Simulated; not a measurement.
# ZrSc2: one candidate of a structure search, part 3 of 4

Aim: relax a trial structure of ZrSc2 and see where it ends.

DFT PBE, scalar-relativistic, plane waves, PAW. The steps go on from the part before.

## 5. Changed: occupations.method methfessel_paxton, occupations.width 0.001

input.yaml reads:

```yaml
crystal:
  lattice:
    - [0.0, 4.2124946018, 4.2124946018]
    - [4.2124946018, 0.0, 4.2124946018]
    - [4.2124946018, 4.2124946018, 0.0]
  atoms:
    - { symbol: Zr, position: [0.5, 0.5, 0.5], spin: 1.1 }
    - { symbol: Zr, position: [0.75, 0.75, 0.75], spin: 1.1 }
    - { symbol: Sc, position: [0.125, 0.125, 0.125], spin: 0.27 }
    - { symbol: Sc, position: [0.625, 0.125, 0.125], spin: 0.27 }
    - { symbol: Sc, position: [0.125, 0.125, 0.625], spin: 0.27 }
    - { symbol: Sc, position: [0.125, 0.625, 0.125], spin: 0.27 }
basis:
  ecutwfc: 420
kpoints:
  mp_grid: { grid: [8, 8, 8] }
hamiltonian:
  xc: pbe
scf:
  occupations: { method: methfessel_paxton, width: 0.001 }
output:
  forces: true
  eigenvalues: true
  stress: true
magnetization:
  spin_polarized: true
```

Started as:

```sh
dft run input.yaml --threads 1 --pin off --max-ram 2048MiB --backend cpu --events-out ev --progress --plain --runs-dir out
```

The log of the run:

```text
Warning: RAYON_NUM_THREADS=1 ignored (pool sized by the plan → 1); use --threads N
Engine: dft, x86_64-unknown-linux-gnu
Pseudopotentials: kind: paw
Pseudopotential: Zr, paw, valence charge 12, recommended cutoff 420 eV (normal), Zr.paw
Pseudopotential: Sc, paw, valence charge 11, recommended cutoff 420 eV (normal), Sc.paw
Functional definition: PBE
  parameter kappa = 0.804
  parameter beta = 0.06672455060314922
  exchange = pbe_x(kappa = kappa, mu = beta*pi^2/3)
  correlation = pbe_c(beta = beta)
Crystal: 6 atoms, lattice volume = 149.502 Å³
Basis set: ecut = 420 eV, 2891 PW (Γ), exchange–correlation on 80×80×80 points (8 copies of the dense FFT grid, shifted against one another)
Bands: 43, of which v1, the nominal top of the filled ones, is band 34 counted from 1 (33 counted from 0)
Symmetry: 48 space group operations
Space group: Fd-3m (ITA 227), of the structure as read, at distance tolerance 5.3e-5 Å
Magnetic group: BNS 227.128 (UNI 1630), of the structure as read, at distance tolerance 5.3e-5 Å
k-points: 29 of 512
Non-local potential: Zr, projectors of the file, l = 0: 3, l = 1: 2, l = 2: 2, l = 3: 2
Non-local potential: Sc, projectors of the file, l = 0: 3, l = 1: 2, l = 2: 3, l = 3: 1
PAW form: soft (Blöchl's): semilocal exchange-correlation on the pseudo side does not see the compensation charge
PAW one-centre angular grid: Zr, 590 points (default); XC on 64 Gauss nodes
PAW one-centre angular grid: Sc, 590 points (default); XC on 64 Gauss nodes
Initial density: superposition of atomic densities (chi_scale 0.1, normalization cell)
Starting moments: Σ|m| = 3.28 μB on 6 of 6 sites
Initial wavefunctions: pseudopotential atomic-orbital guess
Functional: x = pbe(κ = 0.804, μ = 0.2195149727645171), c = pbe(β = 0.06672455060314922)
SCF iter   1: F=—  HF=-16908.683437 eV  |F-HF|=—  |Δ(HF+E_count)|=         —  Δρ=2.04e-2 (↑2.04e-2 ↓9.25e-3)  dr2=2.72e0  dr2_m=6.77e-2  M=3.664 μB ∫|m|=3.664 μB  β_m=0.30  ethr=3.10e-3  ⟨swp⟩=6.2  Hψ=10129  notcnv=0  defer=1
Mixer restart at iter 1: flushing history
preconditioner: auto → Resta (q_TF=auto, 2.393 Å⁻¹)  ε∞=35.9  [insulator: Δε(μ)=0.003 eV  Ē_g=2.298 eV  σ=0.001 eV  W_gap=0.85  n_scr=26 (ndim 8)  ℏωp=13.6 eV  f_vac=0.000  D(μ)=30.40/eV (n_scr^D=536)  ε∞_Penn≈35.9]
spin=Collinear: Resta preconditioning applied to the charge; magnetization (m = ρ↑ − ρ↓) channel mixes plain (no charge-response kernel on spin).
SCF iter   2: F=—  HF=-16908.761948 eV  |F-HF|=—  |Δ(HF+E_count)|=   7.85e-2  Δρ=1.46e-2 (↑1.46e-2 ↓7.87e-3)  dr2=1.47e0  dr2_m=3.17e-2  M=4.070 μB ∫|m|=4.070 μB  β_m=0.65  ethr=3.10e-3  ⟨swp⟩=1.9  Hψ=3174  notcnv=0  defer=122
SCF iter   3: F=—  HF=-16908.755966 eV  |F-HF|=—  |Δ(HF+E_count)|=   5.98e-3  Δρ=5.68e-3 (↑5.68e-3 ↓4.16e-3)  dr2=4.82e-2  dr2_m=2.77e-2  M=5.641 μB ∫|m|=5.641 μB  β_m=0.82  ethr=2.17e-3  ⟨swp⟩=2.5  Hψ=3631  notcnv=0  defer=146
SCF iter   4: F=—  HF=-16908.839980 eV  |F-HF|=—  |Δ(HF+E_count)|=   8.40e-2  Δρ=3.00e-3 (↑3.00e-3 ↓2.14e-3)  dr2=3.09e-2  dr2_m=6.83e-3  M=6.199 μB ∫|m|=6.199 μB  β_m=0.91  ethr=7.08e-5  ⟨swp⟩=3.5  Hψ=5323  notcnv=0  defer=131
SCF iter   5: F=—  HF=-16908.852865 eV  |F-HF|=—  |Δ(HF+E_count)|=   1.29e-2  Δρ=2.10e-3 (↑2.10e-3 ↓1.44e-3)  dr2=2.41e-3  dr2_m=3.91e-3  M=6.199 μB ∫|m|=6.199 μB  β_m=0.74  ethr=4.54e-5  ⟨swp⟩=2.9  Hψ=3674  notcnv=0  defer=131
SCF iter   6: F=—  HF=-16908.853498 eV  |F-HF|=—  |Δ(HF+E_count)|=   6.33e-4  Δρ=7.99e-4 (↑7.99e-4 ↓6.80e-4)  dr2=1.43e-4  dr2_m=7.27e-4  M=6.199 μB ∫|m|=6.199 μB  β_m=0.87  ethr=3.54e-6  ⟨swp⟩=2.7  Hψ=4609  notcnv=0  defer=131
SCF iter   7: F=—  HF=-16908.853839 eV  |F-HF|=—  |Δ(HF+E_count)|=   3.41e-4  Δρ=1.15e-4 (↑9.27e-5 ↓1.15e-4)  dr2=2.41e-5  dr2_m=1.06e-5  M=6.199 μB ∫|m|=6.199 μB  β_m=0.85  ethr=2.10e-7  ⟨swp⟩=3.2  Hψ=4784  notcnv=0  defer=131
SCF iter   8: F=—  HF=-16908.853845 eV  |F-HF|=—  |Δ(HF+E_count)|=         —  Δρ=5.10e-5 (↑5.10e-5 ↓4.50e-5)  dr2=7.64e-7  dr2_m=2.99e-6  M=6.199 μB ∫|m|=6.199 μB  β_m=0.85  ethr=3.54e-8  ⟨swp⟩=2.5  Hψ=4547  notcnv=0  defer=131
Mixer restart at iter 8: flushing history
iteration 8: the input's own smearing fills from here on; a Gaussian of 0.001 eV has filled iterations ahead of it
SCF iter   9: F=—  HF=-16908.853849 eV  |F-HF|=—  |Δ(HF+E_count)|=   3.64e-6  S|Δr|=    0.00e0  Δρ=1.64e-5 (↑7.68e-6 ↓1.64e-5)  dr2=5.66e-7  dr2_m=1.76e-7  M=6.199 μB ∫|m|=6.199 μB  β_m=0.93  ethr=1.12e-9  ⟨swp⟩=2.0  Hψ=4337  notcnv=0  defer=131
SCF iter  10: F=—  HF=-16908.853849 eV  |F-HF|=—  |Δ(HF+E_count)|=   5.32e-7  S|Δr|=    0.00e0  Δρ=1.02e-5 (↑1.02e-5 ↓4.95e-6)  dr2=3.58e-7  dr2_m=4.92e-8  M=6.199 μB ∫|m|=6.199 μB  β_m=0.91  ethr=8.32e-10  ⟨swp⟩=2.5  Hψ=3540  notcnv=0  defer=131
SCF iter  11: F=—  HF=-16908.853849 eV  |F-HF|=—  |Δ(HF+E_count)|=   8.24e-8  S|Δr|=    0.00e0  Δρ=3.40e-6 (↑1.49e-6 ↓3.40e-6)  dr2=2.25e-8  dr2_m=7.39e-9  M=6.199 μB ∫|m|=6.199 μB  β_m=0.96  ethr=1.47e-10  ⟨swp⟩=8.9  Hψ=9327  notcnv=0
SCF iter  12: F=-16908.853849 eV  HF=-16908.853849 eV  |F-HF|=1.13e-10  |Δ(HF+E_count)|=   4.06e-8  S|Δr|=    0.00e0  Δρ=5.39e-7 (↑1.94e-7 ↓5.39e-7)  dr2=1.12e-9  dr2_m=9.98e-11  M=6.199 μB ∫|m|=6.199 μB  ethr=3.31e-11  ⟨swp⟩=3.0  Hψ=5913  notcnv=0
SCF 1 converged in 12 iterations: F = -16908.853849 eV  dr2 = 1.12e-9
this state was not tested for a lower state beside it, because cold or Methfessel-Paxton smearing, or corrected tetrahedra, fill the levels in a way that the test cannot read (fill_not_monotonic; see scf.lower_state_search)
SCF converged after 12 iterations
Magnetization: 6.1992 μB (37.0996 up, 30.9004 down)
Absolute magnetization: 6.1992 μB (∫|ρ↑−ρ↓|, with the PAW one-centre terms)
Spin contamination: 0.0217 ħ² per cell (⟨S²⟩ above its minimum at these occupations)
Per-site moments (μB) at R_I (Å): [(1.1334471827820454, 1.4407866026367182), (1.133447182782045, 1.4407866026367182), (0.38578450493690547, 1.2287069431908584), (0.38578450493690536, 1.2287069431908584), (0.38578450493690547, 1.2287069431908584), (0.3857845049369054, 1.2287069431908584)]
Free energy (F): -16908.853849 eV
Harris-Foulkes:  -16908.853849 eV  (|F-HF|=1.13e-10)
Internal energy: -16908.853837 eV  (E = F + TS)
E sigma→0 (E₀):  -16908.853846 eV
Entropy (-TS):   -0.000013 eV (-0.002 meV/atom)
Fermi energy:    10.360178 eV
--- Per-component energies (eV) ---
  E_band       = -905.282870
  E_kinetic    = 1704.797265
  E_local      = -4796.521238  (includes V_loc(G=0)·N_el)
  E_nonlocal   = 495.854512
  E_hartree    = 1606.098057
  E_xc         = -738.076411
  E_vxc        = -895.068600  (∫ρ·V_xc dr)
  E_paw        = -9730.982985  (= ΣΔE_a)
  E_vpaw       = -626.542025  (= ΣTr[D̂ρ^β])
  E_aug_tail   = 0.000092  (compensation charges beyond the density's cutoff)
  E_ewald      = -5450.023129
  E_smearing   = -0.000013  (= −TS)
  E_closure    = -0.000000  (closes the sum)
  Σ components = -16908.853849   (vs F -16908.853849, Δ=0.00e0)
--- Forces (eV/Å), atoms counted from 1 ---
  atom   1  Zr    -0.00000000     0.00000000    -0.00000000
  atom   2  Zr     0.00000000    -0.00000000    -0.00000000
  atom   3  Sc     0.00000000    -0.00000000     0.00000000
  atom   4  Sc     0.00000000     0.00000000    -0.00000000
  atom   5  Sc     0.00000000    -0.00000000    -0.00000000
  atom   6  Sc     0.00000000    -0.00000000    -0.00000000
  max |Σ_I F_I| component: 6.94e-18 eV/Å
--- Stress (GPa, compression-positive) ---
        0.062719      -0.000000      -0.000000
        0.000000       0.062719       0.000000
        0.000000       0.000000       0.062719
  P = ⅓ Tr σ = 0.0627 GPa (0.627 kbar)
--- Band table (eV; the first three rows and the last of 58) ---
  k-point 0 ↑: bands = ["-39.0530", "-38.9707", "-38.9616", "-38.9261", "-38.9261", "-38.9261", "-18.1453", "-17.8353", "-17.8353", "-17.8353", "-17.7255", "-17.7255", "-17.4589", "-17.4589", "-17.4589", "-17.3401", "-17.3401", "-17.3401", "-17.0269", "-17.0269", "-17.0269", "-16.9329", "-16.9329", "-16.9329", "4.7669", "8.0918", "8.6487", "8.6487", "8.6487", "9.4341", "9.4341", "9.4341", "9.5324", "9.5324", "9.8841", "9.8841", "9.8841", "10.6172", "10.6172", "11.6025", "11.8625", "11.8625", "11.8625"]
  k-point 1 ↑: bands = ["-39.0492", "-38.9708", "-38.9621", "-38.9294", "-38.9261", "-38.9261", "-18.1267", "-17.8290", "-17.8267", "-17.8267", "-17.7227", "-17.7227", "-17.4687", "-17.4687", "-17.4589", "-17.3657", "-17.3433", "-17.3433", "-17.0254", "-17.0254", "-17.0223", "-16.9397", "-16.9335", "-16.9335", "4.8928", "8.1048", "8.5982", "8.6190", "8.6190", "9.2122", "9.4427", "9.4427", "9.6352", "9.6352", "9.8987", "9.8987", "9.9231", "10.6394", "10.6394", "11.5367", "11.8491", "11.8491", "11.8758"]
  k-point 2 ↑: bands = ["-39.0387", "-38.9716", "-38.9636", "-38.9379", "-38.9261", "-38.9261", "-18.0797", "-17.8076", "-17.8076", "-17.8057", "-17.7087", "-17.7087", "-17.4995", "-17.4995", "-17.4589", "-17.4373", "-17.3493", "-17.3493", "-17.0216", "-17.0216", "-17.0154", "-16.9519", "-16.9350", "-16.9350", "5.2586", "7.9013", "8.4730", "8.5676", "8.5676", "9.0008", "9.4979", "9.4979", "9.8337", "9.8337", "9.9459", "9.9459", "10.0183", "10.6727", "10.6727", "11.2452", "11.8560", "11.8560", "11.8688"]
  k-point 28 ↓: bands = ["-38.7091", "-38.7091", "-38.6502", "-38.6502", "-38.4374", "-38.4374", "-17.5770", "-17.5770", "-17.4481", "-17.4481", "-17.3449", "-17.3449", "-17.3433", "-17.3433", "-17.2288", "-17.2288", "-17.1326", "-17.1326", "-16.4008", "-16.4008", "-16.3537", "-16.3537", "-16.3111", "-16.3111", "8.1670", "8.1670", "8.3703", "8.3703", "9.8534", "9.8534", "10.3769", "10.3769", "10.6162", "10.6162", "10.7659", "10.7659", "10.8959", "10.8959", "11.4094", "11.4094", "11.8104", "11.8104", "12.7800"]
```

It took 20 s on 1 thread of Intel Xeon 6975P-C (Granite Rapids), shared host; peak memory 0.68 GiB.

| run | ending | energy change | pressure (GPa) | gap (eV) | abs. moment (μB) | force (eV/Å) | cycles | time |
| --- | --- | --- | --- | --- | --- | --- | --- | --- |
| step 4 | converged | 0 | 0.0 | 0.00 | 6.02 | 0.00 | - | 74 s |
| variant | converged | -0.5 meV/atom (σ→0) | 0.1 | 0.00 | 6.20 | 0.00 | 12 | 20 s |

Changing the smearing moves the energy by -0.5 meV/atom (σ→0 values), and the absolute moment goes from 6.02 to 6.20 μB.

## 6. Relaxation repeated from the relaxed cell

input.yaml reads:

```yaml
crystal:
  lattice:
    - [0.0, 4.2124946018, 4.2124946018]
    - [4.2124946018, 0.0, 4.2124946018]
    - [4.2124946018, 4.2124946018, 0.0]
  atoms:
    - { symbol: Zr, position: [0.5, 0.5, 0.5], spin: 1.23 }
    - { symbol: Zr, position: [0.75, 0.75, 0.75], spin: 1.23 }
    - { symbol: Sc, position: [0.125, 0.125, 0.125], spin: 0.4 }
    - { symbol: Sc, position: [0.625, 0.125, 0.125], spin: 0.4 }
    - { symbol: Sc, position: [0.125, 0.125, 0.625], spin: 0.4 }
    - { symbol: Sc, position: [0.125, 0.625, 0.125], spin: 0.4 }
basis:
  ecutwfc: 420
kpoints:
  mp_grid: { grid: [8, 8, 8] }
hamiltonian:
  xc: pbe
scf:
  occupations: { method: gaussian, width: 0.1 }
output:
  forces: true
  stress: true
  eigenvalues: true
  populations: true
magnetization:
  spin_polarized: true
relax:
  adjacent_minimum: "off"
  f_tol: 0.01
  max_steps: 80
  cell: { stress_tol: 0.05 }
```

Started as:

```sh
dft run input.yaml --threads 1 --pin off --max-ram 2048MiB --backend cpu --events-out ev --progress --plain --runs-dir out
```

The log of the run (excerpt; [...] marks lines left out):

```text
Warning: RAYON_NUM_THREADS=1 ignored (pool sized by the plan → 1); use --threads N
[...]
[... 4 set-up lines as earlier in the session ...]
[...]
Crystal: 6 atoms, lattice volume = 149.502 Å³
[...]
    - { symbol: Sc, position: [0.125, 0.125, 0.125] }
    - { symbol: Sc, position: [0.625, 0.125, 0.125] }
    - { symbol: Sc, position: [0.125, 0.125, 0.625] }
    - { symbol: Sc, position: [0.125, 0.625, 0.125] }
--- Löwdin populations: 6 sites ---
  site symbol       q [e]    m [muB]
     0     Zr     11.8882     1.5587
     1     Zr     11.8882     1.5587
     2     Sc     10.8570     0.5905
     3     Sc     10.8570     0.5905
     4     Sc     10.8570     0.5905
     5     Sc     10.8570     0.5905
  spilling = 0.011696 (of n_electrons = 68.000000)
```

Run time: 30 s. Hardware: 1 thread of Intel Xeon 6975P-C (Granite Rapids), shared host; peak memory 0.7 GiB.

Relaxation path:

```
step  E - E(step 1) (eV/cell)  largest force component (eV/Å)  pressure (GPa)  volume (Å³)
   1                   0.0000                          0.0000            0.00       149.50
   2                   0.0000                          0.0000            0.00       149.50
```

Step 1 is the start. Step 2 repeats the geometry before it on a plane-wave basis chosen anew for that cell, so its energy need not be comparable with the rows above.

Lengths and angles in the start's conventional setting:

|  | before | after | change |
| --- | --- | --- | --- |
| a (Å) | 8.425 | 8.425 | 0.0 % |
| b (Å) | 8.425 | 8.425 | 0.0 % |
| c (Å) | 8.425 | 8.425 | 0.0 % |
| volume (Å³/atom) | 24.92 | 24.92 | 0.0 % |
| shortest distance (Å) | 2.979 | 2.979 | 0.0 % |
| space group (0.01 Å) | Fd-3m | Fd-3m | same |

The run keeps the 48 symmetry operations of the start, so it could not have lowered the symmetry.

By site:

| atom | moment in the atom's sphere (μB) | Löwdin electrons |
| --- | --- | --- |
| Zr1 | 1.11 | 11.89 |
| Zr2 | 1.11 | 11.89 |
| Sc3 | 0.37 | 10.86 |
| Sc4 | 0.37 | 10.86 |
| Sc5 | 0.37 | 10.86 |
| Sc6 | 0.37 | 10.86 |

The Löwdin counts miss 0.80 of the 68 electrons, which the atomic orbitals do not span, so they are no charges.

[end of part 3 of 4]
